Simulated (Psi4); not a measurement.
# ZrCl4 (zirconium tetrachloride) at PBE/def2-SVP (core potential)

What is the vertical singlet–triplet gap of ZrCl4 (zirconium tetrachloride) at PBE/def2-SVP (core potential)? 

Program for the calculation: Psi4 1.11.

12 further runs of the same task are left out: 11 that didn't finish, 1 set aside as unsound or not needed.

**1. The system as given**

ZrCl4 has 5 atoms, charge 0, and is taken as a singlet. As SMILES, `Cl[Zr](Cl)(Cl)Cl`. Geometry: relaxed at PBE0-D4/def2-TZVP.

Bond lengths: Cl1–Zr2 2.316 Å, Zr2–Cl3 2.316 Å, Zr2–Cl4 2.316 Å, Zr2–Cl5 2.316 Å. Angles: Cl1–Zr2–Cl3 109.5°, Cl1–Zr2–Cl4 109.5°, Cl1–Zr2–Cl5 109.5°, Cl3–Zr2–Cl4 109.5°, Cl3–Zr2–Cl5 109.5°, Cl4–Zr2–Cl5 109.5°.

**2. Energy and forces at PBE/def2-SVP (core potential)**

The input, input.inp:

```
memory 2.2 GB

molecule m {
  0 1
  Cl
  Zr 1 2.315985
  Cl 2 2.316005 1 109.47151
  Cl 2 2.315974 1 109.46869 3 119.99964
  Cl 2 2.315995 4 109.47064 1 -119.9973
  symmetry c1
  no_reorient
  no_com
}

set puream true
set e_convergence 1e-09
set d_convergence 1e-08
set scf_type pk
set dft_radial_points 99
set dft_spherical_points 590

E, wfn = gradient("pbe/def2-SVP", return_wfn=True)
oeprop(wfn, "WIBERG_LOWDIN_INDICES", "MAYER_INDICES", "MULLIKEN_CHARGES")
print_variables()
```

The run is started by

```console
$ psi4 input.inp input.out -n 1
```

input.out:

```text
[...]
    !!!  WARNING: ECP capability is in beta. Please check occupations closely.  !!!
[...]
  Running in c1 symmetry.
[...]
  Nuclear repulsion =  429.068150233988888
[...]
  Multiplicity = 1
[...]
  Nalpha       = 40
  Nbeta        = 40
[...]
    Number of basis functions: 103
[...]
   @RKS iter   1: -1886.72739292819210   -5.01703e-01   5.07128e-03 ADIIS/DIIS
[...]
   @RKS iter  12: -1886.86333290360631   -2.27374e-12   2.29930e-09 DIIS
[...]
    Orbital Energies [Eh]
    ---------------------
    Doubly Occupied:
       1A   -100.659080     2A   -100.659032     3A   -100.659031
       4A   -100.659029     5A     -9.195447     6A     -9.195412
       7A     -9.195411     8A     -9.195409     9A     -7.020523
      10A     -7.020499    11A     -7.020498    12A     -7.020496
      13A     -7.018107    14A     -7.018107    15A     -7.018090
      16A     -7.018089    17A     -7.018088    18A     -7.018072
      19A     -7.018072    20A     -7.018070    21A     -2.074699
      22A     -1.250346    23A     -1.250345    24A     -1.250344
      25A     -0.757962    26A     -0.748365    27A     -0.748364
      28A     -0.748362    29A     -0.363398    30A     -0.356916
      31A     -0.356914    32A     -0.356913    33A     -0.341477
      34A     -0.341477    35A     -0.321969    36A     -0.321968
[...]
  @RKS Final Energy: -1886.86333290360631
   => Energetics <=
    Nuclear Repulsion Energy =            429.0681502339888880
    One-Electron Energy =               -3475.3789544952746837
    Two-Electron Energy =                1277.6640027713053769
    DFT Exchange-Correlation Energy =    -118.2165314136260292
    Empirical Dispersion Energy =           0.0000000000000000
    VV10 Nonlocal Energy =                  0.0000000000000000
    Total Energy =                      -1886.8633329036063060
[...]
 Multipole Moments:
 ------------------------------------------------------------------------------------
     Multipole            Electronic (a.u.)      Nuclear  (a.u.)        Total (a.u.)
 ------------------------------------------------------------------------------------
 L = 1.  Multiply by 2.5417464519 to convert [e a0] to [Debye]
 Dipole X            :         -0.0006272            0.0006308            0.0000037
 Dipole Y            :         -0.0008577            0.0008546           -0.0000032
 Dipole Z            :          0.0009709           -0.0009466            0.0000243
 Magnitude           :                                                    0.0000248
[...]
  -Total Gradient:
     Atom            X                  Y                   Z
    ------   -----------------  -----------------  -----------------
       1        0.000026155677    -0.000037643327     0.006943004039
       2        0.000003285895     0.000001264799    -0.000001174916
       3        0.000010289409     0.006538486157    -0.002314869434
       4       -0.005699656318    -0.003278380718    -0.002300657837
       5        0.005646567350    -0.003294624510    -0.002346344442
[...]
  Mulliken Charges: (a.u.)
   Center  Symbol    Alpha    Beta     Spin     Total
       1    CL     8.57963  8.57963  0.00000 -0.15927
       2    ZR     5.68145  5.68145  0.00000  0.63710
       3    CL     8.57964  8.57964  0.00000 -0.15929
       4    CL     8.57963  8.57963  0.00000 -0.15927
       5    CL     8.57964  8.57964  0.00000 -0.15928
   Total alpha = 40.00000, Total beta = 40.00000, Total charge =  0.00000
  Mayer Bond Indices:
[...]
```

It took 28 s on 1 thread of Intel Xeon Platinum 8259CL at 2.50GHz (Skylake/Cascade Lake), shared host; peak memory 0.97 GiB.

**3. The triplet**

The input, cl4zr.in:

```
memory 2200 mb

molecule geom {
  0 3
  Cl    -0.109970    -0.230800     2.301810
  Zr     0.000020     0.000000    -0.000020
  Cl     1.545400    -1.499220    -0.853260
  Cl    -2.081750    -0.430080    -0.919260
  Cl     0.646280     2.160110    -0.529270
  symmetry c1
  no_reorient
  no_com
}

set basis def2-SVP
set reference uks
set puream true
set e_convergence 1e-09
set d_convergence 1e-08
set scf_type pk
set dft_radial_points 99
set dft_spherical_points 590
set maxiter 100

e_tot, wfn = gradient("pbe", return_wfn=True)
oeprop(wfn, "LOWDIN_CHARGES", "QUADRUPOLE", "MULLIKEN_CHARGES", title="PBE")
print_variables()
```

The run is started by

```console
$ psi4 -n 1 cl4zr.in cl4zr.out
```

cl4zr.out:

```text
[...]
    !!!  WARNING: ECP capability is in beta. Please check occupations closely.  !!!
[...]
  Running in c1 symmetry.
[...]
  Nuclear repulsion =  429.068127939897408
[...]
  Multiplicity = 3
[...]
  Nalpha       = 41
  Nbeta        = 39
[...]
    Number of basis functions: 103
[...]
 WARNING: Atomic UHF is not converging! Try casting from a smaller basis or call Rob at CCMST.
   -------------------------
[...]
   @UKS iter   1: -1886.47132504870842   -2.17999e-01   5.50868e-03 DIIS/ADIIS
[...]
   @UKS iter  27: -1886.67539804182866   -1.04592e-11   8.59308e-09 DIIS
[...]
   @S^2 Observed:                2.001941754E+00
[...]
    Orbital Energies [Eh]
    ---------------------
    Alpha Occupied:
       1A   -100.662438     2A   -100.662391     3A   -100.662390
       4A   -100.662387     5A     -9.198628     6A     -9.198593
       7A     -9.198591     8A     -9.198589     9A     -7.025169
      10A     -7.025148    11A     -7.025146    12A     -7.025134
      13A     -7.021935    14A     -7.021912    15A     -7.021910
      16A     -7.021908    17A     -7.020132    18A     -7.020115
      19A     -7.020101    20A     -7.020100    21A     -2.008735
      22A     -1.199200    23A     -1.187818    24A     -1.187817
      25A     -0.761761    26A     -0.751648    27A     -0.751648
      28A     -0.751632    29A     -0.358252    30A     -0.350517
      31A     -0.350516    32A     -0.348801    33A     -0.345365
      34A     -0.337825    35A     -0.328550    36A     -0.328549
[...]
  @UKS Final Energy: -1886.67539804182866
   => Energetics <=
    Nuclear Repulsion Energy =            429.0681279398974084
    One-Electron Energy =               -3475.7382988078525159
    Two-Electron Energy =                1278.2744900741786296
    DFT Exchange-Correlation Energy =    -118.2797172480520089
    Empirical Dispersion Energy =           0.0000000000000000
    VV10 Nonlocal Energy =                  0.0000000000000000
    Total Energy =                      -1886.6753980418286574
[...]
  -Total Gradient:
     Atom            X                  Y                   Z
    ------   -----------------  -----------------  -----------------
       1        0.000992732881     0.004729215747    -0.038609721938
       2       -0.000008819258    -0.000000116111     0.000006152647
       3       -0.026185333239     0.025582310117     0.013174279381
       4        0.035013933989     0.006089110630     0.015902689725
       5       -0.009757162250    -0.036446272937     0.009549512674
[...]
 Multipole Moments:
 ------------------------------------------------------------------------------------
     Multipole            Electronic (a.u.)      Nuclear  (a.u.)        Total (a.u.)
 ------------------------------------------------------------------------------------
 L = 1.  Multiply by 2.5417464519 to convert [e a0] to [Debye]
 Dipole X            :          0.0008501           -0.0008315            0.0000186
 Dipole Y            :         -0.0003077            0.0003213            0.0000136
 Dipole Z            :         -0.0001999            0.0001890           -0.0000109
 Magnitude           :                                                    0.0000255
 L = 2.  Multiply by 1.3450342976 to convert [e a0^2] to [Debye ang]
 Quadrupole XX       :       -488.8217026          434.1670724          -54.6546302
 Quadrupole XY       :          0.0385318           -0.0096272            0.0289046
[...]
  Mulliken Charges: (a.u.)
   Center  Symbol    Alpha    Beta     Spin     Total
       1    CL     8.69561  8.41556  0.28005 -0.11117
       2    ZR     6.21758  5.33772  0.87986  0.44471
       3    CL     8.69561  8.41558  0.28002 -0.11119
       4    CL     8.69560  8.41557  0.28003 -0.11117
       5    CL     8.69561  8.41557  0.28003 -0.11118
   Total alpha = 41.00000, Total beta = 39.00000, Total charge = -0.00000
  Lowdin Charges: (a.u.)
   Center  Symbol    Alpha    Beta     Spin     Total
       1    CL     8.51911  8.23012  0.28899  0.25078
[...]
```

Run time: 53 s. Hardware: 1 thread of Intel Xeon Platinum 8259CL at 2.50GHz (Skylake/Cascade Lake), shared host; peak memory 0.97 GiB.

**4. Summary of results**

Level: PBE/def2-SVP (core potential).

| quantity | value |
| --- | --- |
| singlet: total energy | -1886.86333 Eh |
| singlet: dipole moment | 0.00 D |
| singlet: HOMO energy | -8.27 eV |
| singlet: LUMO energy | -3.31 eV |
| singlet: HOMO–LUMO gap | 4.96 eV |
| singlet: largest force on an atom | 0.358 eV/Å |
| triplet: total energy | -1886.67540 Eh |
| triplet: dipole moment | 0.00 D |
| triplet: HOMO energy (highest over α and β) | -2.72 eV |
| triplet: ⟨S²⟩ | 2.002 |
| triplet: largest force on an atom | 2.002 eV/Å |
| vertical energy of the triplet above the singlet | 5.114 eV |

What this shows: At this shape the triplet lies 5.11 eV (118 kcal/mol) above the singlet. The largest force (singlet) is 0.36 eV/Å: the shape isn't a stationary point for this species at this level. Mulliken charges (singlet) run from -0.16 on Cl3 to +0.64 on Zr2.
